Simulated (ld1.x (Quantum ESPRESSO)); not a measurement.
# P: generating and testing a PAW potential

Task: generate the file, and judge it by its errors in other configurations, its logarithmic derivatives, its ghosts and its cutoff.

Method: ld1.x (Quantum ESPRESSO) 7.5, PBE, scalar-relativistic.

## (1) Starting point

The settings as typed:

```json
{
  "element": "phosphorus (P, Z = 15)",
  "type": "PAW",
  "frozen core": "[He]",
  "valence charge": "13",
  "reference configuration": "2s2 2p6 3s2 3p3",
  "partial waves": "2s (bound): rcut 0.70, rcutus 0.75 bohr; 3s (bound): rcut 0.70, rcutus 0.75 bohr; 2p (bound): rcut 0.90, rcutus 1.10 bohr; 3p (bound): rcut 0.90, rcutus 1.10 bohr; 3d channel at -0.2 Ry: rcut 0.65, rcutus 0.75 bohr",
  "local potential": "all-electron potential smoothed inside 0.85 bohr (lloc = -2)",
  "core correction": "Bessel-smoothed model core inside 0.75 bohr",
  "augmentation charge": "BESSEL, radius 0.55 bohr"
}
```

## (2) Generation

Contents of P.in:

```
 &input
   title='P', zed=15., rel=1, dft='PBE', iswitch=3,
   config='[Ne] 3s2 3p3 3d-2',
   nld=3, rlderiv=1.20, eminld=-15.0, emaxld=5.0, deld=0.04
 /
 &inputp
   pseudotype=3, lpaw=.true., tm=.true., lloc=-2, rcloc=0.85,
   nlcc=.true., new_core_ps=.true., rcore=0.75,
   which_augfun='BESSEL', rmatch_augfun=0.55,
   file_pseudopw='P.UPF', file_wfcaegen='ae.wfc', file_wfcncgen='nc.wfc', file_beta='beta', file_chi='chi', file_wfcusgen='us.wfc'
 /
5
2S  1  0   2.00   0.00  0.70  0.75  0.0
3S  2  0   2.00   0.00  0.70  0.75  0.0
2P  2  1   6.00   0.00  0.90  1.10  0.0
3P  3  1   3.00   0.00  0.90  1.10  0.0
3D  3  2  -2.00  -0.20  0.65  0.75  0.0
 &test
   configts(1)='2s2 2p6 3s2 3p3'
 /
```

On the command line:

```bash
$ ld1.x < P.in > P.out
```

What the program wrote to P.out (without the banner and most projector matrices):

```text
     Program LD1 v.7.5

     !!!!!!!!!!!!!!!!!!! WARNING !!!!!!!!!!!!!!!!!!!!!!!
     Message from routine ld1_readin:
     US requires at least two energies per channel 3D
     !!!!!!!!!!!!!!!!!!!!!!!!!!!!!!!!!!!!!!!!!!!!!!!!!!!
     --------------------------- All-electron run ----------------------------

     P
     scalar relativistic calculation

     atomic number is 15.00
     dft =PBE   lsd =0 sic =0 latt =0  beta=0.20 tr2=1.0E-14
     Exchange-correlation= PBE
                           (   1   4   3   4   0   0   0)
     mesh =1147 r(mesh) = 101.18493 a.u. xmin = -7.00 dx = 0.01250
     1 Ry =  13.60569312 eV, c = 137.03599908

     n l     nl                  e(Ry)          e(Ha)          e(eV)
     1 0     1S 1( 2.00)      -153.1838       -76.5919     -2084.1715
     2 0     2S 1( 2.00)       -12.7881        -6.3941      -173.9915
     2 1     2P 1( 6.00)        -9.1501        -4.5751      -124.4937
     3 0     3S 1( 2.00)        -1.0267        -0.5134       -13.9693
     3 1     3P 1( 3.00)        -0.4047        -0.2024        -5.5068

     final scf error:  5.1E-15 reached in  24 iterations

     Etot =    -683.805637 Ry,    -341.902819 Ha,   -9303.649656 eV

     Ekin =     685.944791 Ry,     342.972395 Ha,    9332.754320 eV
     Encl =   -1630.856241 Ry,    -815.428120 Ha,  -22188.929539 eV
     Eh   =     307.091979 Ry,     153.545990 Ha,    4178.199232 eV
     Exc  =     -45.986166 Ry,     -22.993083 Ha,    -625.673668 eV

     normalization and overlap integrals

     s(1S/1S) =  1.000000  <r> =   0.1036  <r2> =    0.0144  r(max) =   0.0675
     s(2S/2S) =  1.000000  <r> =   0.5197  <r2> =    0.3221  r(max) =   0.4187
     s(2P/2P) =  1.000000  <r> =   0.4853  <r2> =    0.2957  r(max) =   0.3559
     s(3S/3S) =  1.000000  <r> =   1.8959  <r2> =    4.1855  r(max) =   1.5753
     s(3P/3P) =  1.000000  <r> =   2.3728  <r2> =    6.7870  r(max) =   1.8302

     ------------------------ End of All-electron run ------------------------

     --------------------- Generating PAW atomic setup --------------------

      Generating local potential from pseudized AE potential:
      Matching radius rcloc =   0.8500
      Enforcing V''(0)=0 (lloc=-2)

      Local pseudo, rcloc= 0.854 Estimated cut-off energy=    40.95 Ry

      Computing core charge for nlcc:

       r > 0.75 : true rho core
      Core charge pseudized with two Bessel functions
      Integrated core pseudo-charge :   0.00
      Wfc-us  2S rcutus= 0.753  Estimated cut-off energy=    89.89 Ry
      Wfc-us  3S rcutus= 0.753  Estimated cut-off energy=   174.97 Ry
      Wfc-us  2P rcutus= 1.096  Estimated cut-off energy=    71.24 Ry
      Wfc-us  3P rcutus= 1.096  Estimated cut-off energy=    56.16 Ry
      Wfc-us  3D rcutus= 0.753  Estimated cut-off energy=   183.04 Ry

     Required augmentation: BESSEL   radius:    0.550000
     Suggested rho cutoff for augmentation: 326.72 Ry

     Estimated PAW energy = -269.295301 Ryd

     The PAW screened D coefficients
    -5.46161    -1.35908     0.00000     0.00000     0.00000
    -1.35908    -0.55824     0.00000     0.00000     0.00000
     0.00000     0.00000    -9.22960    -0.93180     0.00000
     0.00000     0.00000    -0.93180     0.14595     0.00000
     0.00000     0.00000     0.00000     0.00000    -0.86528

     The PAW descreened D coefficients (US)
    -6.37730    -2.18767     0.00000     0.00000     0.00000
    -2.18767    -0.97145     0.00000     0.00000     0.00000
     0.00000     0.00000     6.21589     2.40822     0.00000
     0.00000     0.00000     2.40822     0.59638     0.00000
     0.00000     0.00000     0.00000     0.00000    -0.79788

     ------------------- End of pseudopotential generation -------------------

     [... the all-electron block is printed once more ...]


     Computing logarithmic derivative in   1.20408

       Warning: n=2, l=1 expected 0 nodes, found 1
       Setting wfc to zero for this iteration
       (This warning will only be printed once per wavefunction)

     Computing logarithmic derivative in   1.20408
     Computing the partial wave expansion
     R is outside the sphere for l=    0 j= 0.00
     R is outside the sphere for l=    0 j= 0.00
     R is outside the sphere for l=    1 j= 0.00
     R is outside the sphere for l=    1 j= 0.00
     R is outside the sphere for l=    2 j= 0.00

     ---------------------- Testing the pseudopotential ----------------------

     P
     scalar relativistic calculation

     atomic number is 15.00   valence charge is 13.00
     dft = SLA  PW   PBX  PBC   lsd =0 sic =0 latt =0  beta=0.20 tr2=1.0E-14
     mesh =1147 r(mesh) = 101.18493 xmin = -7.00 dx = 0.01250

     n l     nl             e AE (Ry)        e PS (Ry)    De AE-PS (Ry)
     1 0     2S   1( 2.00)      -12.78814      -12.78777       -0.00037
     2 1     2P   1( 6.00)       -9.15012       -9.14970       -0.00042
     2 0     3S   1( 2.00)       -1.02672       -1.02667       -0.00005
     3 1     3P   1( 3.00)       -0.40475       -0.40473       -0.00002

     eps = 5.7E-15  iter =  6

     Etot =    -683.805637 Ry,    -341.902819 Ha,   -9303.649656 eV
     Etotps =  -269.295150 Ry,    -134.647575 Ha,   -3663.947167 eV

     Ekin =     257.909726 Ry,     128.954863 Ha,    3509.040584 eV
     Encl =    -655.981223 Ry,    -327.990611 Ha,   -8925.079212 eV
     Ehrt =     174.763187 Ry,      87.381593 Ha,    2377.774286 eV
     Ecxc =     -45.986839 Ry,     -22.993420 Ha,    -625.682825 eV
     (Ecc =      -0.000050 Ry,      -0.000025 Ha,      -0.000679 eV)

     ---------------------- End of pseudopotential test ----------------------
```

It took 1.1 s on 1 thread of Neoverse-V2, shared host. (Generation and the later configuration tests together.)

Partial waves on a coarse radial grid (AE all-electron, PS pseudo):

```tsv
r (bohr)	2s AE	2s PS	3s AE	3s PS
0.055	-0.6713	0.3454	0.1987	-0.1470
0.110	-0.3237	0.6701	0.0892	-0.2791
0.165	0.2462	0.9556	-0.0856	-0.3836
0.220	0.7528	1.1873	-0.2348	-0.4520
0.275	1.1155	1.3558	-0.3308	-0.4807
0.330	1.3327	1.4575	-0.3721	-0.4712
0.385	1.4303	1.4949	-0.3668	-0.4288
0.440	1.4398	1.4756	-0.3259	-0.3614
0.495	1.3891	1.4108	-0.2597	-0.2774
0.550	1.3009	1.3138	-0.1773	-0.1842
0.605	1.1917	1.1982	-0.0855	-0.0873
0.660	1.0735	1.0756	0.0100	0.0098
0.715	0.9544	0.9546	0.1052	0.1052
0.770	0.8397	0.8397	0.1972	0.1972
0.825	0.7324	0.7324	0.2841	0.2841
0.880	0.6344	0.6344	0.3645	0.3645
0.935	0.5461	0.5461	0.4377	0.4377
0.990	0.4678	0.4678	0.5033	0.5033
1.045	0.3991	0.3991	0.5614	0.5614
1.100	0.3393	0.3393	0.6120	0.6120
1.155	0.2877	0.2877	0.6557	0.6557
1.210	0.2433	0.2433	0.6925	0.6925
1.265	0.2054	0.2054	0.7229	0.7229
1.320	0.1729	0.1729	0.7472	0.7472
1.375	0.1454	0.1454	0.7659	0.7659
1.430	0.1220	0.1220	0.7793	0.7793
```

## (3) Transferability test

Contents of P.test.in:

```
 &input
   title='P', zed=15., rel=1, dft='PBE', iswitch=2,
   config='[Ne] 3s2 3p3 3d-2'
 /
 &test
   file_pseudo='P.UPF', nconf=8,
   configts(1)='2s2 2p6 3s2 3p3',
   configts(2)='2s2 2p6 3s2 3p2',
   configts(3)='2s2 2p6 3s2 3p1',
   configts(4)='2s2 2p6 3s2 3p0',
   configts(5)='2s2 2p6 3s2 3p2.5',
   configts(6)='2s2 2p6 3s1 3p0',
   configts(7)='2s2 2p6 3s1 3p4',
   configts(8)='2s2 2p5 3s2 3p3'
 /
```

On the command line:

```bash
$ ld1.x < P.test.in > P.test.out
```

P.test.out, the pseudopotential blocks, each with the warnings that came before it:

```text
     Warning: n=2, l=1 expected 0 nodes, found 1
     ---------------------- Testing the pseudopotential ----------------------

     P
     scalar relativistic calculation

     atomic number is 15.00   valence charge is 13.00
     dft =SLA  PW   PBX  PBC   lsd =0 sic =0 latt =0  beta=0.20 tr2=1.0E-14
     mesh =1147 r(mesh) = 101.18493 xmin = -7.00 dx = 0.01250

     n l     nl             e AE (Ry)        e PS (Ry)    De AE-PS (Ry)
     1 0     2S   1( 2.00)      -12.78814      -12.78777       -0.00037
     2 1     2P   1( 6.00)       -9.15012       -9.14970       -0.00042
     2 0     3S   1( 2.00)       -1.02672       -1.02667       -0.00005
     3 1     3P   1( 3.00)       -0.40475       -0.40473       -0.00002

     eps = 5.7E-15  iter =  6

     Etot =    -683.805637 Ry,    -341.902819 Ha,   -9303.649656 eV
     Etotps =  -269.295150 Ry,    -134.647575 Ha,   -3663.947167 eV

     Ekin =     257.909726 Ry,     128.954863 Ha,    3509.040585 eV
     Encl =    -655.981223 Ry,    -327.990611 Ha,   -8925.079212 eV
     Ehrt =     174.763187 Ry,      87.381593 Ha,    2377.774286 eV
     Ecxc =     -45.986839 Ry,     -22.993420 Ha,    -625.682825 eV
     (Ecc =      -0.000050 Ry,      -0.000025 Ha,      -0.000679 eV)

     ---------------------- End of pseudopotential test ----------------------

     ---------------------- Testing the pseudopotential ----------------------

     P
     [...]
     n l     nl             e AE (Ry)        e PS (Ry)    De AE-PS (Ry)
     1 0     2S   1( 2.00)      -13.56972      -13.57008        0.00036
     2 1     2P   1( 6.00)       -9.93320       -9.93364        0.00044
     2 0     3S   1( 2.00)       -1.71157       -1.71157       -0.00000
     3 1     3P   1( 2.00)       -1.04479       -1.04480        0.00001

     eps = 2.8E-16  iter =  9

     Etot =    -683.090526 Ry,    -341.545263 Ha,   -9293.920070 eV
     Etotps =  -268.580003 Ry,    -134.290001 Ha,   -3654.217094 eV
     dEtot_ae =       0.715111 Ry
     dEtot_ps =       0.715147 Ry,   Delta E=      -0.000036 Ry

     [...]
     ---------------------- End of pseudopotential test ----------------------

     ---------------------- Testing the pseudopotential ----------------------

     P
     [...]
     n l     nl             e AE (Ry)        e PS (Ry)    De AE-PS (Ry)
     1 0     2S   1( 2.00)      -14.51792      -14.51920        0.00129
     2 1     2P   1( 6.00)      -10.88440      -10.88593        0.00153
     2 0     3S   1( 2.00)       -2.49572       -2.49579        0.00007
     3 1     3P   1( 1.00)       -1.78418       -1.78421        0.00003

     eps = 1.8E-15  iter =  9

     Etot =    -681.683247 Ry,    -340.841624 Ha,   -9274.773072 eV
     Etotps =  -267.172622 Ry,    -133.586311 Ha,   -3635.068707 eV
     dEtot_ae =       2.122390 Ry
     dEtot_ps =       2.122528 Ry,   Delta E=      -0.000138 Ry

     [...]
     ---------------------- End of pseudopotential test ----------------------

     ---------------------- Testing the pseudopotential ----------------------

     P
     [...]
     n l     nl             e AE (Ry)        e PS (Ry)    De AE-PS (Ry)
     1 0     2S   1( 2.00)      -15.61064      -15.61221        0.00157
     2 1     2P   1( 6.00)      -11.98189      -11.98386        0.00197
     2 0     3S   1( 2.00)       -3.35247       -3.35244       -0.00003
     3 1     3P   1( 0.00)       -2.59815       -2.59789       -0.00026

     eps = 2.2E-15  iter =  7

     Etot =    -679.497469 Ry,    -339.748735 Ha,   -9245.034047 eV
     Etotps =  -264.986802 Ry,    -132.493401 Ha,   -3605.329110 eV
     dEtot_ae =       4.308168 Ry
     dEtot_ps =       4.308348 Ry,   Delta E=      -0.000180 Ry

     [...]
     ---------------------- End of pseudopotential test ----------------------

     ---------------------- Testing the pseudopotential ----------------------

     P
     [...]
     n l     nl             e AE (Ry)        e PS (Ry)    De AE-PS (Ry)
     1 0     2S   1( 2.00)      -13.15603      -13.15597       -0.00005
     2 1     2P   1( 6.00)       -9.51858       -9.51854       -0.00005
     2 0     3S   1( 2.00)       -1.35452       -1.35449       -0.00003
     3 1     3P   1( 2.50)       -0.71036       -0.71035       -0.00001

     eps = 4.2E-16  iter = 11

     Etot =    -683.528192 Ry,    -341.764096 Ha,   -9299.874819 eV
     Etotps =  -269.017694 Ry,    -134.508847 Ha,   -3660.172191 eV
     dEtot_ae =       0.277445 Ry
     dEtot_ps =       0.277456 Ry,   Delta E=      -0.000010 Ry

     [...]
     ---------------------- End of pseudopotential test ----------------------

     ---------------------- Testing the pseudopotential ----------------------

     P
     [...]
     n l     nl             e AE (Ry)        e PS (Ry)    De AE-PS (Ry)
     1 0     2S   1( 2.00)      -16.91264      -16.91547        0.00283
     2 1     2P   1( 6.00)      -13.28883      -13.29236        0.00353
     2 0     3S   1( 1.00)       -4.29705       -4.29722        0.00016
     3 1     3P   1( 0.00)       -3.50109       -3.50030       -0.00078

     eps = 3.8E-16  iter =  7

     Etot =    -675.675139 Ry,    -337.837569 Ha,   -9193.028591 eV
     Etotps =  -261.164292 Ry,    -130.582146 Ha,   -3553.321210 eV
     dEtot_ae =       8.130498 Ry
     dEtot_ps =       8.130858 Ry,   Delta E=      -0.000360 Ry

     [...]
     ---------------------- End of pseudopotential test ----------------------

     ---------------------- Testing the pseudopotential ----------------------

     P
     [...]
     n l     nl             e AE (Ry)        e PS (Ry)    De AE-PS (Ry)
     1 0     2S   1( 2.00)      -12.90101      -12.90084       -0.00017
     2 1     2P   1( 6.00)       -9.26213       -9.26191       -0.00022
     2 0     3S   1( 1.00)       -1.07856       -1.07854       -0.00002
     3 1     3P   1( 4.00)       -0.44625       -0.44625       -0.00000

     eps = 6.6E-15  iter = 11

     Etot =    -683.178392 Ry,    -341.589196 Ha,   -9295.115554 eV
     Etotps =  -268.667914 Ry,    -134.333957 Ha,   -3655.413186 eV
     dEtot_ae =       0.627245 Ry
     dEtot_ps =       0.627236 Ry,   Delta E=       0.000009 Ry

     [...]
     ---------------------- End of pseudopotential test ----------------------

     ---------------------- Testing the pseudopotential ----------------------

     P
     [...]
     n l     nl             e AE (Ry)        e PS (Ry)    De AE-PS (Ry)
     1 0     2S   1( 2.00)      -15.06303      -15.09615        0.03312  !
     2 1     2P   1( 5.00)      -11.53444      -11.56967        0.03523  !
     2 0     3S   1( 2.00)       -1.94490       -1.94808        0.00318
     3 1     3P   1( 3.00)       -1.22023       -1.22101        0.00077

     eps = 7.6E-15  iter = 10

     Etot =    -673.492212 Ry,    -336.746106 Ha,   -9163.328355 eV
     Etotps =  -258.964626 Ry,    -129.482313 Ha,   -3523.393236 eV
     dEtot_ae =      10.313425 Ry
     dEtot_ps =      10.330523 Ry,   Delta E=      -0.017098 Ry

     [...]
     ---------------------- End of pseudopotential test ----------------------
```

Excitation and ionisation energies from 2s2 2p6 3s2 3p3, with the error of the potential.

| valence configuration | charge | ΔE all-electron (eV) | error AE − PS (meV) |
| --- | --- | --- | --- |
| 2s2 2p6 3s2 3p2 | +1 | 9.730 | -0.5 |
| 2s2 2p6 3s2 3p1 | +2 | 28.877 | -1.9 |
| 2s2 2p6 3s2 3p0 | +3 | 58.616 | -2.4 |
| 2s2 2p6 3s2 3p2.5 | +0.5 | 3.775 | -0.1 |
| 2s2 2p6 3s1 3p0 | +4 | 110.621 | -4.9 |
| 2s2 2p6 3s1 3p4 | 0 | 8.534 | +0.1 |
| 2s2 2p5 3s2 3p3 | +1 | 140.321 | -233 |

## (4) Logarithmic derivatives

Taken from the files of the generation run. The phase is arctan(r·u′/u) with u = r·R, unwrapped, with energies in Ry. A pole is an energy at which the radial function vanishes at the test radius. The pseudo phase is shifted by a multiple of π to meet the all-electron one at the reference energy. Levels narrower than the energy grid can be missing from the poles. The last column is the largest difference on the grid between −1 and +1 Ry.

| channel | radius (bohr) | reference (Ry) | poles AE | poles PS | window around the reference with phases within 0.05 rad (Ry) | largest difference near zero (rad) |
| --- | --- | --- | --- | --- | --- | --- |
| s | 1.20 | -1.03 | -12.38 | -12.38 | the whole range | 0.000 |
| p | 1.20 | -0.40 | -8.75 | -8.74 | the whole range | 0.002 |
| d | 1.20 | -0.20 | none | none | the whole range | 0.000 |

Phases (rad) along the scan:

```tsv
E (Ry)	p AE	p PS	s AE	s PS
-15.00	1.322	1.324	1.246	1.246
-14.04	1.307	1.309	1.135	1.135
-13.08	1.287	1.290	-0.477	-0.475
-12.12	1.258	1.261	-1.638	-1.638
-11.16	1.205	1.208	-1.739	-1.739
-10.20	1.044	1.049	-1.784	-1.784
-9.24	-1.100	-1.099	-1.816	-1.816
-8.28	-1.685	-1.684	-1.844	-1.844
-7.32	-1.778	-1.776	-1.872	-1.872
-6.36	-1.827	-1.826	-1.903	-1.903
-5.40	-1.867	-1.866	-1.939	-1.939
-4.44	-1.907	-1.905	-1.982	-1.982
-3.48	-1.951	-1.950	-2.038	-2.038
-2.52	-2.006	-2.005	-2.113	-2.113
-1.56	-2.076	-2.076	-2.219	-2.218
-0.60	-2.174	-2.174	-2.376	-2.376
0.36	-2.321	-2.320	-2.621	-2.620
1.32	-2.552	-2.548	-2.993	-2.993
2.28	-2.919	-2.904	-3.450	-3.450
3.24	-3.402	-3.369	-3.843	-3.843
4.20	-3.832	-3.790	-4.107	-4.107
```

## (5) Cutoff and ghost test in a Bessel basis

A separate test, outside the generator: the pseudo-atom's Hamiltonian at the reference potential is diagonalised in spherical Bessel functions j_l(qr) that vanish at 20 bohr, with q² up to the cutoff.

All-electron valence levels (Ry): 2s -12.7881, 3s -1.0267, 2p -9.1501, 3p -0.4047. The lowest levels of each channel (Ry) by cutoff; the last column sums, over occupied levels, occupation times the distance from the level at 400 Ry. A positive value at high cutoff is not a bound level.

```tsv
cutoff (Ry)	s #1	s #2	p #1	p #2	d #1	f #1	Σ f·Δε (mRy)
8	-7.7415	-0.4219	-0.6976	0.0164	0.0641	0.1143	62896.8
15	-10.0703	-0.6532	-1.8865	-0.0676	0.0639	0.1143	50776.4
21	-11.3234	-0.7934	-4.8698	-0.2827	0.0638	0.1143	29444.3
35	-12.3288	-0.9225	-8.7257	-0.3983	0.0637	0.1143	3693.5
50	-12.6705	-0.9805	-9.1116	-0.4045	0.0637	0.1143	559.7
60	-12.7341	-0.9960	-9.1434	-0.4047	0.0637	0.1143	210.5
90	-12.7847	-1.0180	-9.1492	-0.4048	0.0636	0.1143	30.6
120	-12.7875	-1.0246	-9.1500	-0.4048	0.0636	0.1143	6.6
160	-12.7878	-1.0266	-9.1501	-0.4048	0.0636	0.1143	1.7
180	-12.7880	-1.0267	-9.1501	-0.4048	0.0636	0.1143	0.8
230	-12.7881	-1.0268	-9.1501	-0.4048	0.0636	0.1143	0.3
400	-12.7882	-1.0268	-9.1501	-0.4048	0.0636	0.1143	0.0
```

The sum stays within 10 mRy from 120 Ry and within 1 mRy from 180 Ry. The sum leaves out empty levels, which can need more. Ghost test: no level below the all-electron spectrum of its channel (s, p, d, f tested).

## (6) Results

| quantity | value |
| --- | --- |
| cutoffs for 10 and 1 mRy, occupied levels | 120 Ry and 180 Ry |
| bound ghosts | none found |
| largest test error (AE − PS) | -233 meV, for 2s2 2p5 3s2 3p3 |
| largest phase difference near zero energy, channels read | 0.002 rad |
| lowest eigenvalue of the overlap (Bessel basis) | 0.266 (s) |

The worst unpolarised test, 2s2 2p5 3s2 3p3, is off by 233 meV on 140.3 eV; by total energies transferability rates as fair for so large an energy. That test lies far up in energy; among those under 40 eV, nearer to bonding, the largest error is 1.9 meV. By its cutoff, 120 Ry for the looser tolerance, it is hard. The slowest occupied level is 3s: taken alone it needs 140 Ry to come within 1 mRy, against 110 Ry for 2s. The Bessel-basis test finds no level below the valence levels. Near zero energy the phases of the channels with partial waves agree within 0.002 rad. All of this concerns the isolated atom, not yet a solid.
